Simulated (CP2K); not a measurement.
# CH4FNOSn (SMILES [F][SnH]1[NH]C[O]1) at GFN1-xTB, part 2 of 2

CP2K 2026.2.

### Step 3. The doublet anion

Input file run.inp:

```
&GLOBAL
  PROJECT run
  RUN_TYPE ENERGY_FORCE
  PRINT_LEVEL MEDIUM
&END GLOBAL

&FORCE_EVAL
  METHOD QUICKSTEP
  &DFT
    CHARGE -1
    MULTIPLICITY 2
    LSD T
    &QS
      METHOD XTB
      EPS_DEFAULT 1.0E-10
      &XTB
        GFN_TYPE TBLITE
        &TBLITE
          METHOD GFN1
        &END TBLITE
        CHECK_ATOMIC_CHARGES F
      &END XTB
    &END QS
    &POISSON
      PERIODIC NONE
      POISSON_SOLVER ANALYTIC
    &END POISSON
    # SCF settings
    &SCF
      SCF_GUESS ATOMIC
      EPS_SCF 1.0E-07
      MAX_SCF 150
      ADDED_MOS 4
      &DIAGONALIZATION
        ALGORITHM STANDARD
      &END DIAGONALIZATION
      &MIXING
        METHOD DIRECT_P_MIXING
        ALPHA 0.4
      &END MIXING
      &SMEAR ON
        METHOD FERMI_DIRAC
        ELECTRONIC_TEMPERATURE [K] 300
      &END SMEAR
    &END SCF
    # extra output
    &PRINT
      &MOMENTS
        PERIODIC F
        REFERENCE COM
        MAX_MOMENT 1
      &END MOMENTS
      &MO ON
        ENERGIES T
        OCCUPATION_NUMBERS T
        NDIGITS 6
        &EACH
          QS_SCF 0
        &END EACH
        ADD_LAST NUMERIC
      &END MO
      &HIRSHFELD OFF
      &END HIRSHFELD
    &END PRINT
  &END DFT
  &SUBSYS
    # vacuum box
    &CELL
      ABC [angstrom] 10.8 12.4 11.9
      PERIODIC NONE
    &END CELL
    &COORD
      F     -1.802650     2.289070    -0.344870
      Sn    -0.074660     1.278630    -0.707090
      N      0.102470    -0.087610     1.101530
      C      0.067900    -1.214500     0.244240
      O     -0.567470    -0.903560    -0.898950
      H      0.967880     2.455730    -2.064980
      H      0.831860    -0.155290     1.809200
      H      1.045980    -1.711710     0.093000
      H     -0.571310    -1.950760     0.767920
    &END COORD
    &TOPOLOGY
      &CENTER_COORDINATES
      &END CENTER_COORDINATES
    &END TOPOLOGY
  &END SUBSYS
  # extra output
  &PRINT
    &FORCES ON
    &END FORCES
  &END PRINT
&END FORCE_EVAL
```

Run with:

```sh
OMP_NUM_THREADS=1 cp2k.psmp -i run.inp > run.out 2>&1
```

The log of the run:

```text
CP2K| version string:                                       CP2K version 2026.2
 CP2K| Input file name                                                   run.inp

 GLOBAL| Basis set file name                                           BASIS_SET
 GLOBAL| Potential file name                                           POTENTIAL
 GLOBAL| Coordinate file name                                      __STD_INPUT__
 GLOBAL| Method name                                                        CP2K
 GLOBAL| Project name                                                        run
 GLOBAL| Run type                                                   ENERGY_FORCE
 GLOBAL| FFT library                                                       FFTW3
 GLOBAL| Diagonalization library                                       ScaLAPACK
 GLOBAL| Global print level                                               MEDIUM
 GLOBAL| Total number of message passing processes                             1
 GLOBAL| Number of threads for this process                                    1
 GLOBAL| CPU model name                          AMD EPYC 7R43 64-Core Processor

 CELL| Volume [angstrom^3]:                                          1593.648000
 CELL| Vector a [angstrom]:      10.800     0.000     0.000   |a| =    10.800000
 CELL| Vector b [angstrom]:       0.000    12.400     0.000   |b| =    12.400000
 CELL| Vector c [angstrom]:       0.000     0.000    11.900   |c| =    11.900000
 CELL| Angle (b,c), alpha [degree]:                                    90.000000
 CELL| Angle (a,c), beta  [degree]:                                    90.000000
 CELL| Angle (a,b), gamma [degree]:                                    90.000000
 CELL| Numerically orthorhombic:                                             YES
 CELL| Periodicity                                                          NONE

 GENERATE|  Preliminary Number of Bonds generated:                             0
 GENERATE|  Achieved consistency in connectivity generation.

                  #####   #####        #     #   #     #       #
                 #     # #     #      #    ##### #     #   # #####  ####
                 #     # #           #       #   ###   #       #   #    #
                 #     #  #####     #        #   #  #  #   #   #   ######
                 #   # #       #   #         #   #   # #   #   #   #
                 #    #  #     #  #          #   #  #  # # #   #    #   #
                  #### #  #####  #           #   ###   ##  #   #     ###

                                   GFN1-xTB
                                 Version 0.0

 xTB| Parameter file                                             xTB1_parameters
 xTB| Basis expansion STO-NG                                                   6
 xTB| Basis expansion STO-NG for Hydrogen                                      4
 xTB| Repulsive pair potential accuracy                               0.1000E-09
 xTB| Repulsive enhancement factor                                      0.000000
 xTB| Halogen interaction potential                                            T
 xTB| Halogen interaction potential cutoff radius                         20.000
 xTB| Nonbonded interactions                                                   F
 xTB| vdW potential type:                                              DFTD3(BJ)
 xTB| D3 Dispersion: Parameter                                         dftd3.dat
 xTB| Huckel constants ks kp kd                        1.850     2.250     2.000
 xTB| Huckel constants ksp k2sh                                  2.080     2.850
 xTB| Mataga-Nishimoto exponent                                            2.000
 xTB| Repulsion potential exponent                                         1.500
 xTB| Coordination number scaling kcn(s) kcn(p) kc     0.006    -0.003    -0.005
 xTB| Electronegativity scaling                                           -0.007
 xTB| Halogen potential scaling kxr kx2                          1.300     0.440
 xTB| SCC mixer:                                                       AUTO
 xTB| tblite accuracy:                                                 1.000E+00
 xTB| tblite SCC mixer damping:                                            0.400
 xTB| tblite SCC mixer iterations:                                           250
 xTB| tblite SCC mixer memory:                                               250
 xTB| tblite SCC mixer solver:                                         GVD
 xTB| tblite SCC mixer omega0:                                         1.000E-02
 xTB| tblite SCC mixer min weight:                                     1.000E+00
 xTB| tblite SCC mixer max weight:                                     1.000E+05
 xTB| tblite SCC mixer weight factor:                                  1.000E-02

 ATOMIC KIND INFORMATION

  1. Atomic kind: F                                     Number of atoms:       1

     Orbital Basis Set                                                 F _STO-6G

       Number of orbital shell sets:                                           2
       Number of orbital shells:                                               2
       Number of primitive Cartesian functions:                               12
       Number of Cartesian basis functions:                                    4
       Number of spherical basis functions:                                    4
       Norm type:                                                              3

     AE Potential information for                                       Fluorine
       Gaussian exponent of the core charge distribution:               3.858025
       Electronic configuration (s p d ...):                       2   5   0   0

[... 154 lines left out ...]
  Step     Update method      Time    Convergence         Total energy    Change
[... 21 lines left out ...]
  *** SCF run converged in    19 steps ***

  Core Hamiltonian energy:                                    -20.32066770316220
  Repulsive potential energy:                                   0.07511738536707
  Electrostatic energy:                                         0.22804269507563
  Self-consistent dispersion energy:                            0.00000000000000
  Non-self consistent dispersion energy:                       -0.00254630946916
  Correction for halogen bonding:                               0.00000000000000
  Electronic entropic energy:                                  -0.00000004852690
  Fermi energy:                                                -0.15745782567108

  Total energy:                                               -20.02800232532034
  Total energy (extrapolated to T->0):                        -20.02800230105689

 MULLIKEN POPULATION ANALYSIS

 # Atom  Element  Kind  Atomic population (alpha,beta)   Net charge  Spin moment
      1   F          1           3.773739     3.707149    -0.480888     0.066590
      2   Sn         2           1.739473     1.754252     0.506275    -0.014780
      3   N          3           3.001300     2.518497    -0.519797     0.482803
[... 5 lines of this table left out ...]
      9   H          6           0.544723     0.482433    -0.027156     0.062290
 # Total charge and spin        15.999998    15.000002    -1.000000

 TB_DIPOLE| Dipole type                                             non-periodic
 TB_DIPOLE| Ref. Point [Bohr]      10.42948424      12.92193329      10.60215536
 TB_DIPOLE| Moment [a.u.]           1.35346365       0.30593831       0.32644674
 TB_DIPOLE| Moment [Debye]          3.44016113       0.77761754       0.82974477
 TB_DIPOLE| Derivative [a.u.]       0.00000000       0.00000000       0.00000000

 MO| ALPHA EIGENVALUES AND OCCUPATION NUMBERS
 MO|
 MO|  Index      Eigenvalue [a.u.]        Eigenvalue [eV]             Occupation
 MO|      1              -0.731689             -19.910263               1.000000
 MO|      2              -0.559908             -15.235880               1.000000
 MO|      3              -0.547226             -14.890779               1.000000
[... 29 lines of this table left out ...]
 MO|     33               0.700484              19.061128               0.000000
 MO| Sum:                                                              15.999998
 MO| E(Fermi):           -0.157458 a.u.         -4.284645 eV

 MO| BETA EIGENVALUES AND OCCUPATION NUMBERS
 MO|
 MO|  Index      Eigenvalue [a.u.]        Eigenvalue [eV]             Occupation
 MO|      1              -0.731477             -19.904513               1.000000
 MO|      2              -0.551065             -14.995235               1.000000
 MO|      3              -0.536038             -14.586335               1.000000
[... 15 lines of this table left out ...]
 MO|     19               0.071874               1.955796               0.000000
 MO| Sum:                                                              15.000002
 MO| E(Fermi):           -0.157458 a.u.         -4.284645 eV

 ENERGY| Total FORCE_EVAL ( QS ) energy [hartree]            -20.028002325320340

 FORCES| Atomic forces [hartree/bohr]
 FORCES|   Atom     x               y               z               |f|
 FORCES|      1 -8.88297171E-03  8.70489832E-03 -2.97371329E-04   1.24406942E-02
 FORCES|      2  1.05102760E-02 -7.38488372E-03 -8.29440485E-04   1.28720775E-02
 FORCES|      3  7.70254829E-03  1.36169461E-02  2.36885377E-02   2.83883302E-02
[... 6 lines of this table left out ...]
 FORCES| Sum     2.16840434E-19 -1.21430643E-16 -1.80411242E-16
 FORCES| Total atomic force                                       2.17471065E-16

 MEMORY| Estimated peak process memory [MiB]                                 193

 -------------------------------------------------------------------------------
 ----                             MULTIGRID INFO                            ----
 -------------------------------------------------------------------------------
 total grid count     :          5700              cutoff [a.u.]            1.00

 -------------------------------------------------------------------------------
 -                                                                             -
 -                                T I M I N G                                  -
 -                                                                             -
 -------------------------------------------------------------------------------
 SUBROUTINE                       CALLS  ASD         SELF TIME        TOTAL TIME
                                MAXIMUM       AVERAGE  MAXIMUM  AVERAGE  MAXIMUM
 CP2K                                 1  1.0    0.004    0.004    0.080    0.080
 qs_forces                            1  2.0    0.000    0.000    0.068    0.068
 qs_energies                          1  3.0    0.000    0.000    0.064    0.064
 scf_env_do_scf                       1  4.0    0.000    0.000    0.058    0.058
 scf_env_do_scf_inner_loop           19  5.0    0.001    0.001    0.058    0.058
 qs_scf_new_mos                      19  6.0    0.000    0.000    0.052    0.052
 cp_dbcsr_plus_fm_fm_t               42  7.9    0.000    0.000    0.028    0.028
 calculate_dm_sparse                 40  7.0    0.000    0.000    0.027    0.027
 dbcsr_multiply_generic              42  8.9    0.001    0.001    0.021    0.021
 make_m2s                            84  9.9    0.001    0.001    0.012    0.012
 copy_dbcsr_to_fm                    76  7.4    0.001    0.001    0.012    0.012
 eigensolver                         39  7.0    0.002    0.002    0.011    0.011
 dbcsr_complete_redistribute        159  9.2    0.005    0.005    0.010    0.010
 qs_diis_b_step                      18  7.0    0.000    0.000    0.010    0.010
 cp_fm_syevd                         39  8.0    0.000    0.000    0.008    0.008
 -------------------------------------------------------------------------------

 -------------------------------------------------------------------------------
```

Wall time 1.1 s (1 thread of AMD EPYC 7R43 (Zen 3), shared host); peak memory 0.19 GiB.

### Step 4. Summary of results

The summary covers parts 1 to 2.

Level: GFN1-xTB.

| quantity | value |
| --- | --- |
| singlet CH4FNOSn: total energy | -19.75156 Eh |
| singlet CH4FNOSn: dipole moment (from atomic charges alone) | 5.03 D |
| singlet CH4FNOSn: HOMO energy | -11.59 eV |
| singlet CH4FNOSn: LUMO energy | -10.39 eV |
| singlet CH4FNOSn: HOMO–LUMO gap | 1.21 eV |
| singlet CH4FNOSn: largest force on an atom | 1.431 eV/Å |
| doublet anion: total energy | -20.02800 Eh |
| doublet anion: HOMO energy (highest over α and β) | -4.63 eV |
| doublet anion: LUMO energy (lowest over α and β) | -3.94 eV |
| doublet anion: largest force on an atom | 1.586 eV/Å |
| vertical electron affinity (to the doublet anion) | 7.522 eV |

In words: At fixed nuclei the extra electron is bound by 7.52 eV (726 kJ/mol). The largest force (singlet CH4FNOSn) is 1.43 eV/Å: the shape isn't a stationary point for this species at this level. A minimal valence basis can't be trusted even for the sign of an electron affinity. No empirical shift is applied, and without it xTB methods put this difference several eV too high. The dipole (singlet CH4FNOSn) comes from point charges on the atoms alone, without atomic dipoles, so it is partial.
